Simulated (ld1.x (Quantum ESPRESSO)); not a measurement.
# Pseudopotential generation for Pm: PAW, LDA (PW92)

Do these settings give a usable potential? It is generated, then checked for transferability, scattering, ghosts and hardness.

Method: ld1.x (Quantum ESPRESSO) 7.5, LDA (PW92), scalar-relativistic.

### 1 Settings

The settings as typed:

```
element                 : promethium (Pm, Z = 61)
type                    : PAW
frozen core             : [Kr] 4d10
valence charge          : 15
reference configuration : 4f5 5s2 5p6 5d0 6s2 6p0
partial waves           : 5s (bound): rcut 1.95, rcutus 2.15 bohr; 6s (bound): rcut 1.95, rcutus 2.15 bohr; 5p (bound): rcut 2.20, rcutus 2.65 bohr; 6p (bound, empty): rcut 2.20, rcutus 2.65 bohr; 5d (bound, empty): rcut 2.45, rcutus 2.80 bohr; 5d channel at 2.1 Ry: rcut 2.45, rcutus 2.80 bohr; 4f (bound): rcut 1.00, rcutus 1.30 bohr; 4f channel at 0.4 Ry: rcut 1.00, rcutus 1.30 bohr
local potential         : all-electron potential smoothed inside 2.70 bohr (lloc = -1)
core correction         : Bessel-smoothed model core, default radius (core density twice the valence density)
augmentation charge     : BESSEL, radius 0.95 bohr
```

### 2 The generation run

File Pm.in:

```
 &input
   title='Pm', zed=61., rel=1, dft='PW', iswitch=3,
   config='[Xe] 4f5 5d0 6s2 6p0',
   nld=4, rlderiv=3.05, eminld=-5.0, emaxld=5.0, deld=0.02
 /
 &inputp
   pseudotype=3, lpaw=.true., tm=.true., lloc=-1, rcloc=2.70,
   nlcc=.true., new_core_ps=.true.,
   which_augfun='BESSEL', rmatch_augfun=0.95,
   file_pseudopw='Pm.UPF', file_wfcaegen='ae.wfc', file_wfcncgen='nc.wfc', file_beta='beta', file_chi='chi', file_wfcusgen='us.wfc'
 /
8
5S  1  0   2.00   0.00  1.95  2.15  0.0
6S  2  0   2.00   0.00  1.95  2.15  0.0
5P  2  1   6.00   0.00  2.20  2.65  0.0
6P  3  1   0.00   0.00  2.20  2.65  0.0
5D  3  2   0.00   0.00  2.45  2.80  0.0
5D  3  2   0.00   2.10  2.45  2.80  0.0
4F  4  3   5.00   0.00  1.00  1.30  0.0
4F  4  3   0.00   0.40  1.00  1.30  0.0
 &test
   configts(1)='4f5 5s2 5p6 5d0 6s2 6p0'
 /
```

The run is started by

```sh
$ ld1.x < Pm.in > Pm.out
```

What the program wrote to Pm.out (without the banner and most projector matrices):

```text
     Program LD1 v.7.5
     --------------------------- All-electron run ----------------------------

     Pm
     scalar relativistic calculation

     atomic number is 61.00
     dft =PW   lsd =0 sic =0 latt =0  beta=0.20 tr2=1.0E-14
     Exchange-correlation= PW
                           (   1   4   0   0   0   0   0)
     mesh =1259 r(mesh) = 100.89962 a.u. xmin = -7.00 dx = 0.01250
     1 Ry =  13.60569312 eV, c = 137.03599908

     n l     nl                  e(Ry)          e(Ha)          e(eV)
     1 0     1S 1( 2.00)     -3305.9818     -1652.9909    -44980.1742
     2 0     2S 1( 2.00)      -537.5884      -268.7942     -7314.2626
     2 1     2P 1( 6.00)      -480.3005      -240.1503     -6534.8215
     3 0     3S 1( 2.00)      -117.1905       -58.5952     -1594.4576
     3 1     3P 1( 6.00)       -99.2018       -49.6009     -1349.7099
     4 0     4S 1( 2.00)       -23.2650       -11.6325      -316.5366
     4 1     4P 1( 6.00)       -17.3579        -8.6789      -236.1659
     3 2     3D 1(10.00)       -74.4882       -37.2441     -1013.4630
     5 0     5S 1( 2.00)        -3.0863        -1.5431       -41.9908
     5 1     5P 1( 6.00)        -1.6725        -0.8362       -22.7553
     4 2     4D 1(10.00)        -9.0138        -4.5069      -122.6390
     4 3     4F 1( 5.00)        -0.1724        -0.0862        -2.3452
     5 2     5D 1( 0.00)        -0.1432        -0.0716        -1.9480
     6 0     6S 1( 2.00)        -0.2703        -0.1352        -3.6781
     6 1     6P 1( 0.00)        -0.0931        -0.0465        -1.2661

     final scf error:  7.6E-15 reached in  28 iterations

     Etot =  -20027.031675 Ry,  -10013.515838 Ha, -272481.647137 eV

     Ekin =   21356.967900 Ry,   10678.483950 Ha,  290576.351282 eV
     Encl =  -48710.884856 Ry,  -24355.442428 Ha, -662745.351103 eV
     Eh   =    7769.987543 Ry,    3884.993771 Ha,  105716.066078 eV
     Exc  =    -443.102262 Ry,    -221.551131 Ha,   -6028.713394 eV

     normalization and overlap integrals

     s(1S/1S) =  1.000000  <r> =   0.0232  <r2> =    0.0007  r(max) =   0.0148
     s(2S/2S) =  1.000000  <r> =   0.0990  <r2> =    0.0116  r(max) =   0.0843
     s(2P/2P) =  1.000000  <r> =   0.0871  <r2> =    0.0093  r(max) =   0.0673
     s(3S/3S) =  1.000000  <r> =   0.2608  <r2> =    0.0777  r(max) =   0.2379
     s(3P/3P) =  1.000000  <r> =   0.2590  <r2> =    0.0777  r(max) =   0.2350
     s(4S/4S) =  1.000000  <r> =   0.5932  <r2> =    0.3972  r(max) =   0.5497
     s(4P/4P) =  1.000000  <r> =   0.6282  <r2> =    0.4489  r(max) =   0.5779
     s(3D/3D) =  1.000000  <r> =   0.2363  <r2> =    0.0657  r(max) =   0.1924
     s(5S/5S) =  1.000000  <r> =   1.4389  <r2> =    2.3320  r(max) =   1.2861
     s(5P/5P) =  1.000000  <r> =   1.6957  <r2> =    3.2751  r(max) =   1.4574
     s(4D/4D) =  1.000000  <r> =   0.6887  <r2> =    0.5507  r(max) =   0.6000
     s(4F/4F) =  1.000001  <r> =   1.0667  <r2> =    1.6213  r(max) =   0.6387
     s(5D/5D) =  1.000000  <r> =   3.2826  <r2> =   13.4367  r(max) =   2.2292
     s(6S/6S) =  1.000000  <r> =   4.3168  <r2> =   21.1722  r(max) =   3.6753
     s(6P/6P) =  1.000000  <r> =   5.9968  <r2> =   41.2479  r(max) =   5.0235

     ------------------------ End of All-electron run ------------------------

     --------------------- Generating PAW atomic setup --------------------

      Generating local potential from pseudized AE potential:
      Matching radius rcloc =   2.7000

      Local pseudo, rcloc= 2.689 Estimated cut-off energy=     3.43 Ry

      Computing core charge for nlcc:

       r > 0.94 : true rho core
      Core charge pseudized with two Bessel functions
      Integrated core pseudo-charge :  24.50
      Wfc-us  5S rcutus= 2.147  Estimated cut-off energy=    11.72 Ry
      Wfc-us  6S rcutus= 2.147  Estimated cut-off energy=    23.07 Ry
      Wfc-us  5P rcutus= 2.622  Estimated cut-off energy=    12.35 Ry
      Wfc-us  6P rcutus= 2.622  Estimated cut-off energy=    22.70 Ry
      Wfc-us  5D rcutus= 2.827  Estimated cut-off energy=    14.14 Ry
      Wfc-us  5D rcutus= 2.827  Estimated cut-off energy=    26.49 Ry
      Wfc-us  4F rcutus= 1.302  Estimated cut-off energy=    92.77 Ry
      Wfc-us  4F rcutus= 1.302  Estimated cut-off energy=    97.53 Ry

     Required augmentation: BESSEL   radius:    0.950000
     Suggested rho cutoff for augmentation: 170.30 Ry

     Estimated PAW energy = -554.750482 Ryd

     The PAW screened D coefficients
     2.39697     0.97773     0.00000     0.00000     0.00000     0.00000
     0.00000     0.00000
     0.97773     0.32780     0.00000     0.00000     0.00000     0.00000
     0.00000     0.00000
     0.00000     0.00000    -0.48284     0.10108     0.00000     0.00000
     0.00000     0.00000
     0.00000     0.00000     0.10108    -0.02221     0.00000     0.00000
     0.00000     0.00000
     0.00000     0.00000     0.00000     0.00000    -0.07947    -0.03624
     0.00000     0.00000
     0.00000     0.00000     0.00000     0.00000    -0.03624    -0.82392
     0.00000     0.00000
     0.00000     0.00000     0.00000     0.00000     0.00000     0.00000
    -5.32897    -2.91886
     0.00000     0.00000     0.00000     0.00000     0.00000     0.00000
    -2.91886    -1.61520

     The PAW descreened D coefficients (US)
    -2.45341    -0.94684     0.00000     0.00000     0.00000     0.00000
     0.00000     0.00000
    -0.94684    -0.44712     0.00000     0.00000     0.00000     0.00000
     0.00000     0.00000
     0.00000     0.00000     0.25370    -0.78290     0.00000     0.00000
     0.00000     0.00000
     0.00000     0.00000    -0.78290    -0.64671     0.00000     0.00000
     0.00000     0.00000
     0.00000     0.00000     0.00000     0.00000     0.16856    -0.90109
     0.00000     0.00000
     0.00000     0.00000     0.00000     0.00000    -0.90109    -3.49343
     0.00000     0.00000
     0.00000     0.00000     0.00000     0.00000     0.00000     0.00000
    -2.96962    -1.46976
     0.00000     0.00000     0.00000     0.00000     0.00000     0.00000
    -1.46976    -0.72416

     ------------------- End of pseudopotential generation -------------------

     [... the all-electron block is printed once more ...]


     Computing logarithmic derivative in   3.06607
     Computing logarithmic derivative in   3.06607
     Computing the partial wave expansion
     R is outside the sphere for l=    0 j= 0.00
     R is outside the sphere for l=    0 j= 0.00
     R is outside the sphere for l=    1 j= 0.00
     R is outside the sphere for l=    1 j= 0.00
     R is outside the sphere for l=    2 j= 0.00
     R is outside the sphere for l=    2 j= 0.00
     R is outside the sphere for l=    3 j= 0.00
     R is outside the sphere for l=    3 j= 0.00

     ---------------------- Testing the pseudopotential ----------------------

     Pm
     scalar relativistic calculation

     atomic number is 61.00   valence charge is 15.00
     dft = SLA  PW   NOGX NOGC   lsd =0 sic =0 latt =0  beta=0.20 tr2=1.0E-14
     mesh =1259 r(mesh) = 100.89962 xmin = -7.00 dx = 0.01250

     n l     nl             e AE (Ry)        e PS (Ry)    De AE-PS (Ry)
     4 3     4F   1( 5.00)       -0.17237       -0.17273        0.00036
     1 0     5S   1( 2.00)       -3.08627       -3.08644        0.00017
     2 1     5P   1( 6.00)       -1.67248       -1.67280        0.00031
     3 2     5D   1( 0.00)       -0.14317       -0.14328        0.00011
     2 0     6S   1( 2.00)       -0.27034       -0.27037        0.00003
     3 1     6P   1( 0.00)       -0.09306       -0.09305       -0.00001

     eps = 1.4E-15  iter = 20

     Etot =  -20027.031675 Ry,  -10013.515838 Ha, -272481.647137 eV
     Etotps =  -554.750488 Ry,    -277.375244 Ha,   -7547.764905 eV

     Ekin =     267.796481 Ry,     133.898240 Ha,    3643.556736 eV
     Encl =    -503.173663 Ry,    -251.586831 Ha,   -6846.026443 eV
     Ehrt =     123.729010 Ry,      61.864505 Ha,    1683.418939 eV
     Ecxc =    -443.102316 Ry,    -221.551158 Ha,   -6028.714138 eV
     (Ecc =     -79.108873 Ry,     -39.554437 Ha,   -1076.331050 eV)

     ---------------------- End of pseudopotential test ----------------------
```

Run time: 1.6 s. Hardware: 1 thread of Neoverse-V2, shared host. (Generation and the later configuration tests together.)

Partial waves on a coarse radial grid (AE all-electron, PS pseudo):

```tsv
r (bohr)	6s AE	6s PS
0.140	-0.0586	-0.1257
0.280	-0.0208	-0.2401
0.420	0.1450	-0.3333
0.560	0.1173	-0.3981
0.700	-0.0156	-0.4310
0.840	-0.1459	-0.4318
0.980	-0.2274	-0.4034
1.120	-0.2535	-0.3514
1.260	-0.2340	-0.2821
1.400	-0.1825	-0.2022
1.540	-0.1118	-0.1173
1.680	-0.0316	-0.0317
1.820	0.0508	0.0517
1.960	0.1307	0.1311
2.100	0.2051	0.2051
2.240	0.2721	0.2721
2.380	0.3311	0.3311
2.520	0.3818	0.3818
2.660	0.4245	0.4245
2.800	0.4595	0.4595
2.940	0.4876	0.4876
3.080	0.5093	0.5093
3.220	0.5252	0.5252
3.360	0.5360	0.5360
3.500	0.5423	0.5423
3.640	0.5446	0.5446
```

### 3 Transferability test

File Pm.test.in:

```
 &input
   title='Pm', zed=61., rel=1, dft='PW', iswitch=2,
   config='[Xe] 4f5 5d0 6s2 6p0'
 /
 &test
   file_pseudo='Pm.UPF', nconf=10,
   configts(1)='4f5 5s2 5p6 5d0 6s2 6p0',
   configts(2)='4f5 5s2 5p6 5d0 6s1 6p0',
   configts(3)='4f5 5s2 5p6 5d0 6s0 6p0',
   configts(4)='4f4 5s2 5p6 5d0 6s0 6p0',
   configts(5)='4f4 5s2 5p6 5d1 6s2 6p0',
   configts(6)='4f4 5s2 5p6 5d0 6s2 6p0',
   configts(7)='4f5 5s2 5p6 5d0 6s1.5 6p0',
   configts(8)='4f5 5s2 5p6 5d0 6s0 6p2',
   configts(9)='4f5 5s2 5p6 5d0 6s2 6p0', lsdts(9)=1,
   configts(10)='4f5 5s2 5p6 5d0 6s1 6p0', lsdts(10)=1
 /
```

The run is started by

```sh
$ ld1.x < Pm.test.in > Pm.test.out
```

Pm.test.out, the pseudopotential blocks:

```text
     ---------------------- Testing the pseudopotential ----------------------

     Pm
     scalar relativistic calculation

     atomic number is 61.00   valence charge is 15.00
     dft =SLA  PW   NOGX NOGC   lsd =0 sic =0 latt =0  beta=0.20 tr2=1.0E-14
     mesh =1259 r(mesh) = 100.89962 xmin = -7.00 dx = 0.01250

     n l     nl             e AE (Ry)        e PS (Ry)    De AE-PS (Ry)
     4 3     4F   1( 5.00)       -0.17237       -0.17273        0.00036
     1 0     5S   1( 2.00)       -3.08627       -3.08644        0.00017
     2 1     5P   1( 6.00)       -1.67248       -1.67280        0.00031
     3 2     5D   1( 0.00)       -0.14317       -0.14328        0.00011
     2 0     6S   1( 2.00)       -0.27034       -0.27037        0.00003
     3 1     6P   1( 0.00)       -0.09306       -0.09305       -0.00001

     eps = 1.0E-15  iter = 20

     Etot =  -20027.031675 Ry,  -10013.515838 Ha, -272481.647137 eV
     Etotps =  -554.750489 Ry,    -277.375244 Ha,   -7547.764910 eV

     Ekin =     267.796480 Ry,     133.898240 Ha,    3643.556732 eV
     Encl =    -503.173663 Ry,    -251.586831 Ha,   -6846.026444 eV
     Ehrt =     123.729010 Ry,      61.864505 Ha,    1683.418940 eV
     Ecxc =    -443.102316 Ry,    -221.551158 Ha,   -6028.714138 eV
     (Ecc =     -79.108873 Ry,     -39.554437 Ha,   -1076.331050 eV)

     ---------------------- End of pseudopotential test ----------------------

     ---------------------- Testing the pseudopotential ----------------------

     Pm
     [...]
     n l     nl             e AE (Ry)        e PS (Ry)    De AE-PS (Ry)
     4 3     4F   1( 5.00)       -0.61925       -0.62051        0.00126
     1 0     5S   1( 2.00)       -3.53805       -3.53732       -0.00073
     2 1     5P   1( 6.00)       -2.12259       -2.12344        0.00084
     3 2     5D   1( 0.00)       -0.55056       -0.55085        0.00029
     2 0     6S   1( 1.00)       -0.62951       -0.62932       -0.00018
     3 1     6P   1( 0.00)       -0.39792       -0.39749       -0.00043

     eps = 1.9E-15  iter = 18

     Etot =  -20026.585585 Ry,  -10013.292792 Ha, -272475.577768 eV
     Etotps =  -554.304287 Ry,    -277.152144 Ha,   -7541.694027 eV
     dEtot_ae =       0.446090 Ry
     dEtot_ps =       0.446202 Ry,   Delta E=      -0.000111 Ry

     [...]
     ---------------------- End of pseudopotential test ----------------------

     ---------------------- Testing the pseudopotential ----------------------

     Pm
     [...]
     n l     nl             e AE (Ry)        e PS (Ry)    De AE-PS (Ry)
     4 3     4F   1( 5.00)       -1.13763       -1.14135        0.00372
     1 0     5S   1( 2.00)       -4.06258       -4.06106       -0.00151
     2 1     5P   1( 6.00)       -2.64257       -2.64507        0.00251
     3 2     5D   1( 0.00)       -1.01088       -1.01191        0.00103
     2 0     6S   1( 0.00)       -0.99959       -0.99894       -0.00064
     3 1     6P   1( 0.00)       -0.70479       -0.70306       -0.00173

     eps = 9.1E-15  iter = 16

     Etot =  -20025.766883 Ry,  -10012.883442 Ha, -272464.438765 eV
     Etotps =  -553.485684 Ry,    -276.742842 Ha,   -7530.556370 eV
     dEtot_ae =       1.264792 Ry
     dEtot_ps =       1.264804 Ry,   Delta E=      -0.000012 Ry

     [...]
     ---------------------- End of pseudopotential test ----------------------
```

7 tests gave no usable energy difference (4f4 5s2 5p6 5d0 6s0 6p0; 4f4 5s2 5p6 5d1 6s2 6p0; 4f4 5s2 5p6 5d0 6s2 6p0; 4f5 5s2 5p6 5d0 6s1.5 6p0; others); the test run stopped with "negative rho".

Excitation and ionisation energies from 4f5 5s2 5p6 5d0 6s2 6p0, with the error of the potential.

| valence configuration | charge | ΔE all-electron (eV) | error AE − PS (meV) |
| --- | --- | --- | --- |
| 4f5 5s2 5p6 5d0 6s1 6p0 | +1 | 6.069 | -1.5 |
| 4f5 5s2 5p6 5d0 6s0 6p0 | +2 | 17.208 | -0.2 |

### 4 Logarithmic derivatives

Taken from the files of the generation run. The phase is arctan(r·u′/u) with u = r·R, unwrapped, with energies in Ry. A pole is an energy at which the radial function vanishes at the test radius. The pseudo phase is shifted by a multiple of π to meet the all-electron one at the reference energy. Levels narrower than the energy grid can be missing from the poles. Left out: s, where the overlap operator is not positive , so their phases aren't trusted. The last column is the largest difference on the grid between −1 and +1 Ry.

```tsv
channel	radius (bohr)	reference (Ry)	poles AE	poles PS	window around the reference with phases within 0.05 rad (Ry)	largest difference near zero (rad)
p	3.07	-0.09	-1.51, 3.62	-1.51, 1.77	below 0.6	0.430
d	3.07	-0.14	0.64	0.62, 4.17	below 2.6	0.008
f	3.07	-0.17	-0.13, 3.23	-0.13, 3.27	below 4.7	0.001
```

Phases (rad) along the scan:

```tsv
E (Ry)	p AE	p PS	d AE	d PS
-5.00	1.412	1.410	1.421	1.418
-4.48	1.401	1.398	1.413	1.408
-3.96	1.386	1.383	1.402	1.397
-3.44	1.365	1.362	1.388	1.383
-2.92	1.334	1.330	1.370	1.365
-2.40	1.266	1.262	1.346	1.340
-1.88	0.701	0.687	1.310	1.304
-1.36	-1.659	-1.661	1.247	1.240
-0.84	-1.790	-1.792	1.099	1.090
-0.32	-1.893	-1.893	0.293	0.288
0.20	-2.070	-2.073	-1.331	-1.336
0.72	-2.589	-2.728	-1.596	-1.602
1.24	-3.846	-4.274	-1.718	-1.723
1.76	-4.374	-4.706	-1.845	-1.847
2.28	-4.547	-4.981	-2.101	-2.103
2.80	-4.633	-5.640	-3.086	-3.300
3.32	-4.687	-7.052	-4.200	-4.392
3.84	-4.729	-7.477	-4.477	-4.631
4.36	-4.766	-7.619	-4.585	-4.752
4.88	-4.806	-7.691	-4.646	-4.859
```

### 5 Plane-wave convergence, by spherical Bessel functions

This step uses the generator's waves and projectors in a separate script. Basis: spherical Bessel functions vanishing at 20 bohr, q² up to the cutoff; potential fixed at the reference.

No cutoffs are read. The overlap operator is not positive in s (lowest eigenvalue -0.266), so the test is not defined there. The ghost test is not conclusive.

### 6 Outcome

| quantity | value |
| --- | --- |
| cutoffs | not determined |
| bound ghosts | not determined |
| largest test error (AE − PS) | -1.5 meV, for 4f5 5s2 5p6 5d0 6s1 6p0 (7 tests unsolved) |
| largest phase difference near zero energy, channels read | 0.430 rad |
| lowest eigenvalue of the overlap (Bessel basis) | -0.266 (s) |

The overlap operator is not positive definite in s, so a plane-wave run would break down once the basis is large enough. By total energies transferability is very good where solved: the largest error is 1.5 meV on 6.1 eV, for 4f5 5s2 5p6 5d0 6s1 6p0. The test run broke off, so later configurations gave nothing; the verdict rests on few tests. No cutoffs are read. Ghosts could not be judged. Of the channels read, p scatters worst near zero energy, by up to 0.43 rad. In the p channel the atom's pole at 3.62 Ry sits lower, at 1.77 Ry, in the pseudo curve. All of this concerns the isolated atom, not yet a solid.
